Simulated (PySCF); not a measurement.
# C₈H₇N: runs on many settings, part 2 of 2

PySCF 2.14.0. Atoms count from 0.

### Step 6. Indirect couplings: B97-D/6-311G**

What the job is given:

```
{"job": {"kind": "j", "xc": "B97-D", "basis": "6-311G**"}, "charge": 0, "multiplicity": 1}
C      2.773181    -0.127854     0.678888
C      1.461390    -0.127023     0.421663
C      0.745688     0.695267    -0.548695
C     -0.564188     0.392105    -0.506093
C     -1.690304     0.951121    -1.294062
C     -0.748250    -0.658468     0.515429
C     -1.991140    -1.223036     0.830589
N     -3.018396    -1.673920     1.075452
C      0.453017    -0.962667     1.062560
H      3.201750    -0.780652     1.421000
H      3.450121     0.524377     0.152885
H      1.221364     1.420796    -1.181056
H     -2.186331     0.160545    -1.858072
H     -1.335718     1.711986    -1.984733
H     -2.434751     1.390262    -0.629176
H      0.654969    -1.683894     1.832008
```

Level: B97-D/6-311G** indirect spin-spin coupling, non-relativistic, gas phase.

What it wrote:

```text
coarse grid: 14096 points
cycle   1  E = -363.4786479261  dE =  1.230e+00  |g| = 6.022e-01  |ddm| = 3.867e+00
cycle   2  E = -363.2236754544  dE =  2.550e-01  |g| = 1.199e+00  |ddm| = 2.585e+00
cycle   3  E = -363.5272403162  dE = -3.036e-01  |g| = 4.465e-01  |ddm| = 1.991e+00
cycle   4  E = -363.5735670171  dE = -4.633e-02  |g| = 8.243e-02  |ddm| = 4.165e-01
cycle   5  E = -363.5740431636  dE = -4.761e-04  |g| = 7.048e-02  |ddm| = 1.442e-01
cycle   6  E = -363.5753283603  dE = -1.285e-03  |g| = 1.919e-02  |ddm| = 6.014e-02
cycle   7  E = -363.5754233911  dE = -9.503e-05  |g| = 9.193e-03  |ddm| = 2.664e-02
cycle   8  E = -363.5754474134  dE = -2.402e-05  |g| = 2.450e-03  |ddm| = 9.040e-03
cycle   9  E = -363.5754489010  dE = -1.488e-06  |g| = 7.444e-04  |ddm| = 2.768e-03
final grid: 138264 points
cycle  10  E = -363.5593879982  dE = -1.474e-04  |g| = 1.137e-02  |ddm| = 6.448e-02
cycle  11  E = -363.5593518375  dE =  3.616e-05  |g| = 1.517e-02  |ddm| = 3.039e-02
cycle  12  E = -363.5593923412  dE = -4.050e-05  |g| = 8.769e-03  |ddm| = 2.269e-02
cycle  13  E = -363.5594154767  dE = -2.314e-05  |g| = 1.403e-03  |ddm| = 7.987e-03
cycle  14  E = -363.5594159080  dE = -4.313e-07  |g| = 7.124e-04  |ddm| = 1.915e-03
cycle  15  E = -363.5594160385  dE = -1.305e-07  |g| = 2.502e-04  |ddm| = 7.660e-04
cycle  16  E = -363.5594160513  dE = -1.280e-08  |g| = 1.076e-04  |ddm| = 3.160e-04
cycle  17  E = -363.5594160537  dE = -2.395e-09  |g| = 3.642e-05  |ddm| = 1.095e-04
cycle  18  E = -363.5594160541  dE = -3.948e-10  |g| = 5.619e-06  |ddm| = 3.677e-05
converged SCF energy = -363.5594160541

Indirect spin-spin couplings (Hz)
  i      j    bonds     total        FC       PSO       DSO        SD
  0 C    9 H    1    146.221   145.526     0.090     0.605         -
  0 C   10 H    1    146.427   145.741     0.083     0.603         -
  0 C   11 H    3      2.052     2.188    -0.040    -0.096         -
  0 C   12 H    5      2.489     2.535     0.193    -0.239         -
  0 C   14 H    5      2.472     2.517     0.194    -0.240         -
  0 C   15 H    3      1.774     1.838     0.033    -0.097         -
  1 C    9 H    2     -4.209    -2.585    -1.258    -0.366         -
  1 C   10 H    2     -3.789    -2.164    -1.261    -0.363         -
  1 C   11 H    2      5.700     6.192    -0.266    -0.227         -
  1 C   12 H    4     -2.456    -2.386     0.171    -0.241         -
  1 C   13 H    4     -0.334    -0.304     0.187    -0.217         -
  1 C   14 H    4     -2.438    -2.368     0.171    -0.241         -
  1 C   15 H    2      5.081     5.596    -0.273    -0.243         -
  2 C    9 H    3      9.935    10.059     0.323    -0.447         -
  2 C   10 H    3      6.225     6.204    -0.027     0.047         -
  2 C   11 H    1    151.031   149.594     0.432     1.005         -
  2 C   12 H    3      6.586     6.692     0.207    -0.312         -
  2 C   13 H    3      4.362     4.648    -0.373     0.086         -
  2 C   14 H    3      6.607     6.712     0.208    -0.313         -
  2 C   15 H    3      3.008     3.204     0.312    -0.508         -
  3 C    9 H    4     -0.822    -0.791     0.300    -0.330         -
  3 C   10 H    4     -1.169    -1.255     0.349    -0.263         -
  3 C   11 H    2      1.820     3.268    -1.083    -0.365         -
  3 C   12 H    2    -10.407   -10.391    -0.015    -0.001         -
  3 C   13 H    2     -5.112    -4.821    -0.249    -0.042         -
  3 C   14 H    2    -10.393   -10.376    -0.017    -0.000         -
  3 C   15 H    3      8.439     8.666     0.254    -0.481         -
  4 C    9 H    5      0.855     0.882     0.227    -0.254         -
  4 C   10 H    5      0.468     0.479     0.170    -0.181         -
  4 C   11 H    3      3.172     3.298    -0.046    -0.079         -
  4 C   12 H    1    114.795   112.922     1.150     0.723         -
  4 C   13 H    1    115.440   113.608     1.132     0.700         -
  4 C   14 H    1    114.812   112.940     1.150     0.723         -
  4 C   15 H    4      0.256     0.321     0.294    -0.359         -
  5 C    9 H    4     -0.704    -0.778     0.326    -0.251         -
  5 C   11 H    3     10.362    10.571     0.263    -0.472         -
  5 C   12 H    3      2.763     2.793    -0.113     0.082         -
  5 C   13 H    3      8.330     8.403     0.277    -0.351         -
  5 C   14 H    3      2.787     2.817    -0.115     0.084         -
  5 C   15 H    2     -0.113     1.184    -0.954    -0.343         -
  6 C    9 H    5      0.940     0.936     0.141    -0.138         -
  6 C   10 H    5      1.499     1.514     0.205    -0.220         -
  6 C   11 H    4      0.548     0.556     0.310    -0.317         -
  6 C   12 H    4     -0.188    -0.251    -0.184     0.247         -
  6 C   13 H    4     -0.254    -0.234     0.228    -0.249         -
  6 C   14 H    4     -0.186    -0.250    -0.185     0.249         -
  6 C   15 H    3      4.660     4.600     0.001     0.060         -
  7 N   15 H    4      0.402     0.319     0.003     0.080         -
  8 C    9 H    3      6.403     6.339     0.008     0.056         -
  8 C   10 H    3     10.480    10.566     0.363    -0.449         -
  8 C   11 H    3      3.709     3.886     0.333    -0.509         -
  8 C   12 H    4     -1.300    -1.226     0.182    -0.256         -
  8 C   14 H    4     -1.292    -1.219     0.182    -0.255         -
  8 C   15 H    1    155.724   154.713     0.043     0.968         -
  9 H   10 H    2     -3.912    -3.616     3.201    -3.496         -
  9 H   11 H    4     -1.119    -0.774     1.317    -1.663         -
  9 H   12 H    6     -1.640    -1.481     0.724    -0.883         -
  9 H   14 H    6     -1.634    -1.475     0.725    -0.884         -
 10 H   11 H    4     -0.337    -0.466    -0.748     0.876         -
 10 H   12 H    6     -1.509    -1.375     0.636    -0.771         -
 10 H   14 H    6     -1.503    -1.368     0.639    -0.774         -
 10 H   15 H    4     -0.874    -0.551     1.341    -1.665         -
 11 H   12 H    4     -2.853    -2.643     0.935    -1.145         -
 11 H   14 H    4     -2.840    -2.629     0.938    -1.149         -
 11 H   15 H    4      1.632     1.993     1.708    -2.069         -
 12 H   13 H    2    -12.374   -12.201     2.377    -2.550         -
 12 H   14 H    2    -17.755   -17.661     2.209    -2.303         -
 12 H   15 H    5      0.549     0.752     0.937    -1.140         -
 13 H   14 H    2    -12.316   -12.141     2.380    -2.555         -
 13 H   15 H    5      0.403     0.650     1.163    -1.409         -
 14 H   15 H    5      0.547     0.750     0.935    -1.138         -
```

Run time: 74 s. Hardware: 1 thread of Arm Neoverse N1, shared host; peak memory 0.74 GiB.

This basis has no tight s functions, so the Fermi-contact terms are rough.

A choice of the couplings up to four bonds, sorted by the number of bonds, with means over like pairs; isotopes 13C, 1H, 15N:

| pair | bonds | J (Hz) | Fermi contact (Hz) | dihedral (°) |
| --- | --- | --- | --- | --- |
| C8–H15 | 1 | 155.7 | 154.7 | – |
| C2–H11 | 1 | 151.0 | 149.6 | – |
| C0–H10 | 1 | 146.4 | 145.7 | – |
| C0–H9 | 1 | 146.2 | 145.5 | – |
| C4–H12 | 1 | 115.0 | 113.2 | – |
| H12–H13 | 2 | -14.1 | -14.0 | – |
| C3–H12 | 2 | -8.6 | -8.5 | – |
| C1–H11 | 2 | 5.7 | 6.2 | – |
| C1–H15 | 2 | 5.1 | 5.6 | – |
| C1–H9 | 2 | -4.2 | -2.6 | – |
| H9–H10 | 2 | -3.9 | -3.6 | – |
| C1–H10 | 2 | -3.8 | -2.2 | – |
| C3–H11 | 2 | 1.8 | 3.3 | – |
| C8–H10 | 3 | 10.5 | 10.6 | 180 |
| C5–H11 | 3 | 10.4 | 10.6 | -180 |
| C2–H9 | 3 | 9.9 | 10.1 | -180 |
| C3–H15 | 3 | 8.4 | 8.7 | 180 |
| C8–H9 | 3 | 6.4 | 6.3 | 0 |
| C2–H10 | 3 | 6.2 | 6.2 | 0 |
| C2–H12 | 3 | 5.9 | 6.0 | – |
| C6–H15 | 3 | 4.7 | 4.6 | 0 |
| C5–H12 | 3 | 4.6 | 4.7 | – |
| H11–H12 | 4 | -1.9 | -1.8 | – |
| C1–H12 | 4 | -1.7 | -1.7 | – |
| H11–H15 | 4 | 1.6 | 2.0 | – |
| C3–H10 | 4 | -1.2 | -1.3 | – |
| H9–H11 | 4 | -1.1 | -0.8 | – |

The spin-dipole term was not solved, so all couplings lack that part.

The response was solved for the nuclei of H alone, so couplings that need other nuclei can be missing.

Quadrupole couplings from the field gradients of the same density:

| atom | isotope | eQq/h (MHz) | η |
| --- | --- | --- | --- |
| N7 | 14N | -4.290 | 0.06 |

Shifts (PBE0/pcSseg-1, unscaled) and these couplings together give the proton spectrum at 400 MHz below.

1H NMR δ 6.94 (d, J = 1.6 Hz, 1H), 6.30 (m, 1H), 6.28 (m, 1H), 6.15 (sext, J = 1.7 Hz, 1H), 2.35 (dt, J = 1.9, 1.0 Hz, 3H).

### Step 7. Run by run: NMR shifts

Shifts (ppm) of some atoms, chosen among heavy atoms and hydrogens apart, means over like atoms, with basis size and wall time:

| run | C1 | C8 | C0 | C2 | C6 | H15 | H12 | functions | time |
| --- | --- | --- | --- | --- | --- | --- | --- | --- | --- |
| PBE0/pcSseg-1 | 157.9 | 145.1 | 137.0 | 125.9 | 120.9 | 6.94 | 2.35 | 188 | 60 s |
| PBE0/6-311G** | 156.9 | 143.6 | 134.3 | 124.7 | 119.0 | 6.98 | 2.28 | 204 | 38 s |

### Step 8. Run by run: electronic excitations

Excitations and ground-state properties, with basis size and wall time:

| run | lowest singlet (eV) | brightest (eV) | f | gap (eV) | α (Å³) | μ (D) | functions | time |
| --- | --- | --- | --- | --- | --- | --- | --- | --- |
| PBE0/def2-SVPD | 3.21 | 6.33 | 0.577 | 4.22 | 15.24 | 4.84 | 236 | 88 s |
| PBE/ANO-RCC-VDZP in methanol | 3.02 | 4.63 | 0.250 | 2.42 | 19.61 | 6.27 | 161 | 59 s |

### Step 9. Summary of results

This closing draws on all 2 parts.

```
                                                              quantity                                                      value
                                13C shifts against TMS (PBE0/pcSseg-1)  157.9, 153.3, 145.1, 137.0, 125.9, 125.7, 120.9, 17.1 ppm
1H shifts against TMS (PBE0/pcSseg-1, means over atoms taken as alike)                           6.94, 6.30, 6.28, 6.15, 2.35 ppm
                                15N shifts against NH3 (PBE0/pcSseg-1)                                                  330.2 ppm
                                       lowest singlet (PBE0/def2-SVPD)                                3.21 eV (386 nm), f = 0.002
                              brightest single state of those computed                                state 5, 6.33 eV, f = 0.577
                                                        lowest triplet                                                    2.15 eV
                        largest coupling of the table (B97-D/6-311G**)                                   1J(C,H) C8–H15, 155.7 Hz
                                              range of the shift of C0                                         134.3 to 137.0 ppm
                                           range of the lowest singlet                                            3.02 to 3.21 eV
```

In words: Single values in the summary come from the first run of each kind that ended normally (PBE0/pcSseg-1; PBE0/def2-SVPD; B97-D/6-311G**), which need not be the best level. At PBE0/pcSseg-1: The largest span, 431 ppm, is at N7, where the paramagnetic term is -405 ppm. The lowest singlet, at 3.21 eV, is HOMO→LUMO 0.99 and is weak; of the 6 states computed, the strongest absorption comes from state 5 at 6.33 eV. The lowest triplet lies 1.07 eV below the lowest singlet (triplets in Tamm-Dancoff, singlets in full TDDFT). In the run at B97-D/6-311G**, the largest coupling of the table is C8–H15, 155.7 Hz, of which the Fermi-contact term gives 154.7 Hz. Across the 2 runs the shift of C0 moves most, between 134.3 (PBE0/6-311G**) and 137.0 ppm (PBE0/pcSseg-1). The lowest singlet runs from 3.02 eV (PBE/ANO-RCC-VDZP in methanol) to 3.21 eV (PBE0/def2-SVPD), while the orbital gap spans 2.42 to 4.22 eV. The lowest state need not be the same one in every run. The runs solved for a few states only, so the brightest column depends on that window. Couplings from bases without tight functions are rough.
